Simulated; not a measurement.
# Be2ZnSe3: further runs on a relaxed guess, part 2 of 3

This session takes a relaxed cell of Be2ZnSe3 and sets out to see whether it has a gap, which orbitals make up the states near it and how charge is shared, tighten the relaxation, test it by its phonons and get the carriers' masses.

DFT PBE, scalar-relativistic, plane waves, PAW.

## Step 3: Tight relaxation for the response runs, on the response runs' mesh and smearing

input.yaml

```yaml
crystal:
  lattice:
    - [-1.8871845524, 1.8871845524, 8.1287057657]
    - [1.8871845524, -1.8871845524, 8.1287057657]
    - [1.8871845524, 1.8871845524, -8.1287057657]
  atoms:
    - { symbol: Be, position: [0.3279990005, 0.3279990005, 0.0] }
    - { symbol: Be, position: [0.6720009995, 0.6720009995, 0.0] }
    - { symbol: Zn, position: [0.0, 0.0, 0.0] }
    - { symbol: Se, position: [0.4045472151, 0.9045472151, 0.5] }
    - { symbol: Se, position: [0.75, 0.25, 0.5] }
    - { symbol: Se, position: [0.0954527849, 0.5954527849, 0.5] }
basis:
  ecutwfc: 420
kpoints:
  mp_grid: { grid: [8, 8, 8] }
hamiltonian:
  xc: pbe
scf:
  occupations: { method: fixed }
output:
  forces: true
  stress: true
  eigenvalues: true
relax:
  adjacent_minimum: "off"
  f_tol: 0.001
  max_steps: 60
  cell: { stress_tol: 0.01 }
```

Command:

```bash
$ dft run input.yaml --threads 1 --pin off --max-ram 2560MiB --backend cpu --events-out ev --progress --plain --runs-dir out
```

The program printed:

```text
Warning: RAYON_NUM_THREADS=1 ignored (pool sized by the plan → 1); use --threads N
basis.fft_grid_basis auto: the FFT boxes are laid along the combinations [[1, 0, 1], [0, 1, 1], [0, 0, 1]] of the cell's own vectors, 3.774, 3.774 and 8.556 Å long. The dense box has 27×27×60 points. Along the cell's own vectors, as sized, it would have 60×60×60, 4.94 times as many. Of the 8 symmetry operations that the crystal satisfies within crystal.symmetry.tolerance (time reversal apart; of a slab, those that keep its plane) the dense box along the cell's own vectors carries 8, and the one as laid loses 6 of those. basis.fft_grid_basis: typed keeps the cell's own vectors: state it where this run's energies or levels are differenced outside the engine with another run's, or held beside a run that keeps those vectors.
Engine: dft, x86_64-unknown-linux-gnu
Pseudopotentials: kind: paw
Pseudopotential: Be, paw, valence charge 2, recommended cutoff 420 eV (normal), Be.paw
Pseudopotential: Zn, paw, valence charge 12, recommended cutoff 420 eV (normal), Zn.paw
Pseudopotential: Se, paw, valence charge 16, recommended cutoff 420 eV (normal), Se.paw
Functional definition: PBE
  parameter kappa = 0.804
  parameter beta = 0.06672455060314922
  exchange = pbe_x(kappa = kappa, mu = beta*pi^2/3)
  correlation = pbe_c(beta = beta)
Crystal: 6 atoms, lattice volume = 115.800 Å³
Basis set: ecut = 420 eV, 2247 PW (Γ), FFT grids on a1+a3, a2+a3, a3, exchange–correlation on 54×54×120 points (8 copies of the dense FFT grid, shifted against one another)
Bands: 39, of which v1, the nominal top of the filled ones, is band 32 counted from 1 (31 counted from 0)
Symmetry: 8 space group operations
Space group: I-4m2 (ITA 119), of the structure as read, at distance tolerance 4.9e-5 Å
k-points: 59 of 512 (time reversal used)
Non-local potential: Be, projectors of the file, l = 0: 2, l = 1: 2, l = 2: 1
Non-local potential: Zn, projectors of the file, l = 0: 2, l = 1: 2, l = 2: 3, l = 3: 1
Non-local potential: Se, projectors of the file, l = 0: 2, l = 1: 2, l = 2: 3, l = 3: 1
PAW form: soft (Blöchl's): semilocal exchange-correlation on the pseudo side does not see the compensation charge
PAW one-centre angular grid: Be, 110 points (default); XC on 64 Gauss nodes
PAW one-centre angular grid: Zn, 590 points (default); XC on 64 Gauss nodes
PAW one-centre angular grid: Se, 590 points (default); XC on 64 Gauss nodes
Initial density: superposition of atomic densities (neutral atoms: chi_scale 0, normalization atom), corrected by the library's trained network
Initial wavefunctions: pseudopotential atomic-orbital guess
Functional: x = pbe(κ = 0.804, μ = 0.2195149727645171), c = pbe(β = 0.06672455060314922)
SCF iter   1: F=—  HF=-19916.248140 eV  |F-HF|=—  |Δ(HF+E_count)|=         —  Δρ=6.53e-4  dr2=7.92e-4  ethr=1.77e-3  ⟨swp⟩=4.9  Hψ=8230  notcnv=0  defer=225
preconditioner: auto → Resta (q_TF=auto, 2.472 Å⁻¹)  ε∞=4.5  [insulator: Δε(μ)=2.646 eV  Ē_g=10.689 eV  n_scr=26 (ndim 8)  ℏωp=20.1 eV  f_vac=0.038  ε∞_Penn≈4.5]
SCF iter   2: F=—  HF=-19916.247993 eV  |F-HF|=—  |Δ(HF+E_count)|=   1.47e-4  Δρ=4.64e-4  dr2=3.62e-4  ethr=1.24e-6  ⟨swp⟩=2.0  Hψ=4366  notcnv=0  defer=295
SCF iter   3: F=—  HF=-19916.248005 eV  |F-HF|=—  |Δ(HF+E_count)|=   1.15e-5  Δρ=2.15e-4  dr2=6.94e-5  ethr=5.66e-7  ⟨swp⟩=2.0  Hψ=3262  notcnv=0  defer=294
SCF iter   4: F=—  HF=-19916.248003 eV  |F-HF|=—  |Δ(HF+E_count)|=   2.01e-6  Δρ=1.01e-4  dr2=1.03e-5  ethr=1.08e-7  ⟨swp⟩=2.0  Hψ=3449  notcnv=0  defer=168
SCF iter   5: F=—  HF=-19916.248004 eV  |F-HF|=—  |Δ(HF+E_count)|=   8.72e-7  Δρ=4.38e-5  dr2=2.45e-6  ethr=1.61e-8  ⟨swp⟩=2.0  Hψ=2997  notcnv=0  defer=184
SCF iter   6: F=—  HF=-19916.248004 eV  |F-HF|=—  |Δ(HF+E_count)|=   6.17e-7  Δρ=2.04e-5  dr2=5.88e-7  ethr=3.82e-9  ⟨swp⟩=2.0  Hψ=3965  notcnv=0  defer=199
SCF iter   7: F=-19916.248004 eV  HF=-19916.248004 eV  |F-HF|=1.93e-8  |Δ(HF+E_count)|=   6.48e-8  Δρ=6.21e-6  dr2=5.73e-8  ethr=1.56e-10  ⟨swp⟩=8.9  Hψ=12652  notcnv=0
SCF 1 converged in 7 iterations: F = -19916.248004 eV  dr2 = 5.73e-8
relax step   1: F+E_penalty+E_count = -19916.24800430 eV  Δ(F+E_penalty+E_count) = +0.000e0 eV  max|allowed force component| = 5.515e-3 eV/Å  Δτ_max = 0.0000 Å  P = -0.011 GPa  Ω = 115.800 Å³  (7 SCF iters, dr2 threshold 1.00e-7 eV, accepted)
Crystal: 6 atoms, lattice volume = 115.779 Å³
Initial density: handed on by an earlier stage of this run
Initial wavefunctions: those handed on with the density
iter 1 solved again at ethr=2.49e-9 eV; its pass at ethr=3.10e-3 eV (dr2=1.59e-6 eV) is discarded
SCF iter   1: F=—  HF=-19916.248036 eV  |F-HF|=—  |Δ(HF+E_count)|=         —  Δρ=4.91e-5  dr2=1.56e-6  ethr=2.49e-9  ⟨swp⟩=2.1  Hψ=8886  notcnv=0  defer=132
preconditioner: auto → Resta (q_TF=auto, 2.472 Å⁻¹)  ε∞=4.5  [insulator: Δε(μ)=2.651 eV  Ē_g=10.684 eV  n_scr=26 (ndim 8)  ℏωp=20.1 eV  f_vac=0.038  ε∞_Penn≈4.5]
SCF iter   2: F=—  HF=-19916.248014 eV  |F-HF|=—  |Δ(HF+E_count)|=   2.12e-5  Δρ=2.70e-5  dr2=5.19e-7  ethr=2.44e-9  ⟨swp⟩=1.4  Hψ=2255  notcnv=0  defer=132
SCF iter   3: F=—  HF=-19916.248015 eV  |F-HF|=—  |Δ(HF+E_count)|=   1.08e-7  Δρ=1.14e-5  dr2=9.77e-8  ethr=8.10e-10  ⟨swp⟩=2.0  Hψ=3011  notcnv=0  defer=132
SCF iter   4: F=—  HF=-19916.248014 eV  |F-HF|=—  |Δ(HF+E_count)|=   4.90e-8  Δρ=2.94e-6  dr2=9.50e-9  ethr=1.53e-10  ⟨swp⟩=2.0  Hψ=2995  notcnv=0  defer=132
SCF iter   5: F=-19916.248014 eV  HF=-19916.248014 eV  |F-HF|=4.18e-10  |Δ(HF+E_count)|=   4.79e-9  Δρ=8.25e-7  dr2=7.29e-10  ethr=2.97e-12  ⟨swp⟩=7.1  Hψ=10599  notcnv=0
SCF 2 converged in 5 iterations: F = -19916.248014 eV  dr2 = 7.29e-10
relax step   2: F+E_penalty+E_count = -19916.24801450 eV  Δ(F+E_penalty+E_count) = -1.020e-5 eV  max|allowed force component| = 1.075e-3 eV/Å  Δτ_max = 0.0008 Å  P = +0.000 GPa  Ω = 115.779 Å³  energy of the carried Pulay correction = +4.149e-6 eV  (5 SCF iters, dr2 threshold 1.90e-9 eV, accepted)
Crystal: 6 atoms, lattice volume = 115.780 Å³
iter 1 solved again at ethr=1.03e-10 eV; its pass at ethr=3.10e-3 eV (dr2=6.58e-8 eV) is discarded
SCF iter   1: F=—  HF=-19916.248036 eV  |F-HF|=—  |Δ(HF+E_count)|=         —  Δρ=1.07e-5  dr2=6.75e-8  ethr=1.03e-10  ⟨swp⟩=2.8  Hψ=9743  notcnv=0  defer=14
SCF iter   2: F=—  HF=-19916.248015 eV  |F-HF|=—  |Δ(HF+E_count)|=   2.10e-5  Δρ=6.07e-6  dr2=2.48e-8  ethr=1.03e-10  ⟨swp⟩=2.0  Hψ=3098  notcnv=0  defer=14
SCF iter   3: F=—  HF=-19916.248015 eV  |F-HF|=—  |Δ(HF+E_count)|=   6.06e-9  Δρ=2.80e-6  dr2=5.48e-9  ethr=3.87e-11  ⟨swp⟩=2.0  Hψ=3172  notcnv=0  defer=14
SCF iter   4: F=—  HF=-19916.248015 eV  |F-HF|=—  |Δ(HF+E_count)|=   3.30e-9  Δρ=6.88e-7  dr2=3.83e-10  ethr=8.57e-12  ⟨swp⟩=2.0  Hψ=2995  notcnv=0  defer=14
SCF iter   5: F=-19916.248015 eV  HF=-19916.248015 eV  |F-HF|=0.00e0  |Δ(HF+E_count)|=  1.02e-10  Δρ=1.94e-7  dr2=5.10e-11  ethr=1.00e-12  ⟨swp⟩=6.1  Hψ=10289  notcnv=0
SCF 3 converged in 5 iterations: F = -19916.248015 eV  dr2 = 5.10e-11
relax step   3: F+E_penalty+E_count = -19916.24801470 eV  Δ(F+E_penalty+E_count) = -2.047e-7 eV  max|allowed force component| = 1.371e-4 eV/Å  Δτ_max = 0.0002 Å  P = -0.001 GPa  Ω = 115.780 Å³  energy of the carried Pulay correction = +3.793e-6 eV  (5 SCF iters, dr2 threshold 7.22e-11 eV, accepted)
Initial wavefunctions: pseudopotential atomic-orbital guess (no wavefunctions were taken with the density)
iter 1 solved again at ethr=2.06e-7 eV; its pass at ethr=3.10e-3 eV (dr2=1.32e-4 eV) is discarded
SCF iter   1: F=—  HF=-19916.248031 eV  |F-HF|=—  |Δ(HF+E_count)|=         —  Δρ=5.95e-7  dr2=1.80e-10  ethr=2.06e-7  ⟨swp⟩=2.9  Hψ=14167  notcnv=0  defer=294
eigensolver tolerance schedule: the retry pair's looser diagonalisation over-reported the residual by 732978.41 of it (diagonalisation noise at an unbounded share of the residual, at the tolerance the schedule requests for it); recorded, not acted on — ethr = c·dr2/N_el stays at c = 1.0e-1
preconditioner: auto → Resta (q_TF=auto, 2.472 Å⁻¹)  ε∞=4.5  [insulator: Δε(μ)=2.651 eV  Ē_g=10.688 eV  n_scr=26 (ndim 8)  ℏωp=20.1 eV  f_vac=0.038  ε∞_Penn≈4.5]
SCF iter   2: F=—  HF=-19916.248008 eV  |F-HF|=—  |Δ(HF+E_count)|=   2.25e-5  Δρ=5.00e-7  dr2=1.54e-10  ethr=1.00e-12  ⟨swp⟩=3.4  Hψ=6000  notcnv=0  defer=214
SCF iter   3: F=—  HF=-19916.248008 eV  |F-HF|=—  |Δ(HF+E_count)|=  1.46e-11  Δρ=3.08e-7  dr2=5.80e-11  ethr=1.00e-12  ⟨swp⟩=1.0  Hψ=2170  notcnv=0  defer=214
SCF iter   4: F=—  HF=-19916.248008 eV  |F-HF|=—  |Δ(HF+E_count)|=  4.37e-11  Δρ=5.01e-8  dr2=4.06e-12  ethr=1.00e-12  ⟨swp⟩=1.0  Hψ=2170  notcnv=0  defer=214
SCF iter   5: F=-19916.248008 eV  HF=-19916.248008 eV  |F-HF|=3.64e-12  |Δ(HF+E_count)|=  7.28e-12  Δρ=2.72e-8  dr2=7.65e-13  ethr=1.00e-12  ⟨swp⟩=10.9  Hψ=13148  notcnv=0
SCF 4 converged in 5 iterations: F = -19916.248008 eV  dr2 = 7.65e-13
relax step   4: F+E_penalty+E_count = -19916.24800831 eV  Δ(F+E_penalty+E_count) = +6.392e-6 eV  max|allowed force component| = 1.379e-4 eV/Å  Δτ_max = 0.0000 Å  P = -0.001 GPa  Ω = 115.780 Å³  stress off target by 1.05e-3 GPa  SCF on the basis re-selected at this cell (its energy is not comparable with the rows above)  (5 SCF iters)
basis re-selected at this cell: Δ(F+E_penalty+E_count) = +6.392e-6 eV, ΔP = -0.000 GPa vs the last step (what re-selecting the basis moved, of the pressure what is left beyond the Pulay correction that the steps carried, after the strain that the cell walked since its last selection, with what the two solves' SCF thresholds leave and, on support functions, any second-order correction that the steps lacked; it is no measure of the basis error at this ecutwfc). This SCF's stress stands 1.05e-3 GPa from its target on what of the cell is left free (relax.cell.stress_tol is 1.00e-2 GPa) and its largest allowed force component is 1.38e-4 eV/Å (relax.f_tol is 1.00e-3 eV/Å): within both
SCF converged after 5 iterations
Free energy (F): -19916.248008 eV
Harris-Foulkes:  -19916.248008 eV  (|F-HF|=3.64e-12)
Internal energy: -19916.248008 eV  (E = F + TS)
E sigma→0 (E₀):  -19916.248008 eV
Fermi energy:    6.777095 eV
--- Per-component energies (eV) ---
  E_band       = -1158.882662
  E_kinetic    = 526.319315
  E_local      = -9636.989029  (includes V_loc(G=0)·N_el)
  E_nonlocal   = -1165.634812
  E_hartree    = 4623.091909
  E_xc         = -488.919783
  E_vxc        = -387.693609  (∫ρ·V_xc dr)
  E_paw        = -7680.002030  (= ΣΔE_a)
  E_vpaw       = 258.933758  (= ΣTr[D̂ρ^β])
  E_aug_tail   = -0.002111  (compensation charges beyond the density's cutoff)
  E_ewald      = -6094.111469
  E_smearing   = -0.000000  (= −TS)
  E_closure    = 0.000000  (closes the sum)
  Σ components = -19916.248008   (vs F -19916.248008, Δ=0.00e0)
--- Forces (eV/Å), atoms counted from 1 ---
  atom   1  Be     0.00000000     0.00000000     0.00013793
  atom   2  Be     0.00000000     0.00000000    -0.00013793
  atom   3  Zn     0.00000000     0.00000000    -0.00000000
  atom   4  Se    -0.00000000     0.00000000    -0.00009256
  atom   5  Se    -0.00000000     0.00000000     0.00000000
  atom   6  Se    -0.00000000     0.00000000     0.00009256
  max |Σ_I F_I| component: 1.08e-17 eV/Å
--- Stress (GPa, compression-positive) ---
       -0.001051       0.000000       0.000000
        0.000000      -0.001051       0.000000
       -0.000000       0.000000       0.000328
  P = ⅓ Tr σ = -0.0006 GPa (-0.006 kbar)
--- Band table (eV; the first three rows and the last of 59) ---
  k-point 0: bands = ["-40.0540", "-40.0540", "-40.0536", "-40.0536", "-40.0530", "-40.0530", "-40.0435", "-40.0435", "-40.0412", "-40.0383", "-40.0383", "-40.0357", "-40.0335", "-40.0335", "-40.0274", "-6.8113", "-5.9172", "-5.6247", "0.2946", "0.3603", "0.3603", "0.4729", "0.6256", "2.4220", "3.0661", "4.3233", "4.3233", "4.9586", "4.9586", "6.5182", "6.7771", "6.7771", "9.4448", "9.6965", "10.2673", "11.1446", "11.6271", "11.9918", "11.9918"]
  k-point 1: bands = ["-40.0540", "-40.0540", "-40.0537", "-40.0536", "-40.0529", "-40.0529", "-40.0434", "-40.0433", "-40.0411", "-40.0384", "-40.0383", "-40.0357", "-40.0335", "-40.0335", "-40.0273", "-6.6370", "-5.8315", "-5.5669", "0.3387", "0.3508", "0.3818", "0.5104", "0.6036", "2.1765", "2.8419", "3.9634", "4.1713", "4.7900", "4.7901", "5.6649", "6.0948", "6.3368", "10.5774", "10.5996", "11.1401", "11.4710", "11.9368", "12.5098", "12.7512"]
  k-point 2: bands = ["-40.0541", "-40.0540", "-40.0537", "-40.0536", "-40.0528", "-40.0528", "-40.0430", "-40.0429", "-40.0407", "-40.0385", "-40.0384", "-40.0358", "-40.0335", "-40.0335", "-40.0272", "-6.1704", "-5.6255", "-5.4450", "0.3460", "0.4077", "0.4952", "0.5159", "0.6062", "1.9329", "2.4064", "3.2119", "3.4728", "3.7929", "4.7812", "5.1920", "5.2315", "5.5102", "10.4463", "10.7660", "11.6647", "12.3021", "12.9491", "13.3312", "13.9160"]
  k-point 58: bands = ["-40.0540", "-40.0540", "-40.0536", "-40.0536", "-40.0530", "-40.0530", "-40.0435", "-40.0434", "-40.0412", "-40.0383", "-40.0383", "-40.0357", "-40.0335", "-40.0335", "-40.0273", "-6.6062", "-6.4016", "-5.3169", "0.3616", "0.3616", "0.3625", "0.4419", "0.6256", "1.7483", "4.1158", "4.1158", "4.6850", "4.9749", "5.5478", "5.5478", "6.2646", "6.2646", "9.4285", "10.5395", "10.8194", "11.1825", "11.4552", "11.9984", "13.0152"]
--- Relaxed structure (3 steps of the walk, 3 accepted, 1 SCFs on fresh bases) ---
  F+E_penalty+E_count = -19916.24800831 eV   max|allowed force component| = 1.379e-4 eV/Å   (the final SCF, on the basis selected at the relaxed cell)
  cell:  # Å, volume = 115.7804 Å³
    - [-1.8873331270729603, 1.8873331270729603, 8.126020543421198]
    - [1.8873331270729603, -1.8873331270729603, 8.126020543421198]
    - [1.8873331270729603, 1.8873331270729603, -8.126020543421198]
  atoms:
    - { symbol: Be, position: [0.32798076571984314, 0.32798076571984314, -3.481337293636789e-34] }
    - { symbol: Be, position: [0.6720192342801568, 0.6720192342801568, -8.159292481967881e-34] }
    - { symbol: Zn, position: [2.222990563189093e-21, 2.22299056318911e-21, 2.524750655294208e-35] }
    - { symbol: Se, position: [0.40450913973374114, 0.9045091397337413, 0.49999999999999994] }
    - { symbol: Se, position: [0.75, 0.25, 0.5] }
    - { symbol: Se, position: [0.09549086026625875, 0.5954908602662586, 0.5] }
```

It took 88 s on 1 thread of Intel Xeon Platinum 8375C at 2.90GHz (Ice Lake), shared host; peak memory 0.54 GiB.

The steps of the relaxation:

| step | energy from step 1 (eV/cell) | largest force component (eV/Å) | pressure (GPa) | volume (Å³) |
| --- | --- | --- | --- | --- |
| 1 | 0.0000 | 0.0055 | -0.01 | 115.80 |
| 2 | 0.0000 | 0.0011 | 0.00 | 115.78 |
| 3 | 0.0000 | 0.0001 | 0.00 | 115.78 |
| 4 | 0.0000 | 0.0001 | 0.00 | 115.78 |

Step 1 is the start. Step 4 repeats the geometry before it on a plane-wave basis chosen anew for that cell, so its energy need not be comparable with the rows above.

Lengths and angles in the start's conventional setting:

|  | before | after | change |
| --- | --- | --- | --- |
| a (Å) | 3.774 | 3.775 | 0.0 % |
| b (Å) | 3.774 | 3.775 | 0.0 % |
| c (Å) | 16.257 | 16.252 | 0.0 % |
| volume (Å³/atom) | 19.30 | 19.30 | 0.0 % |
| shortest distance (Å) | 2.261 | 2.260 | 0.0 % |
| space group (0.01 Å) | I-4m2 | I-4m2 | same |

Forces and stress were held to the start's 8 operations: a distortion of lower symmetry was not tested.

(Continued in part 3 of 3.)
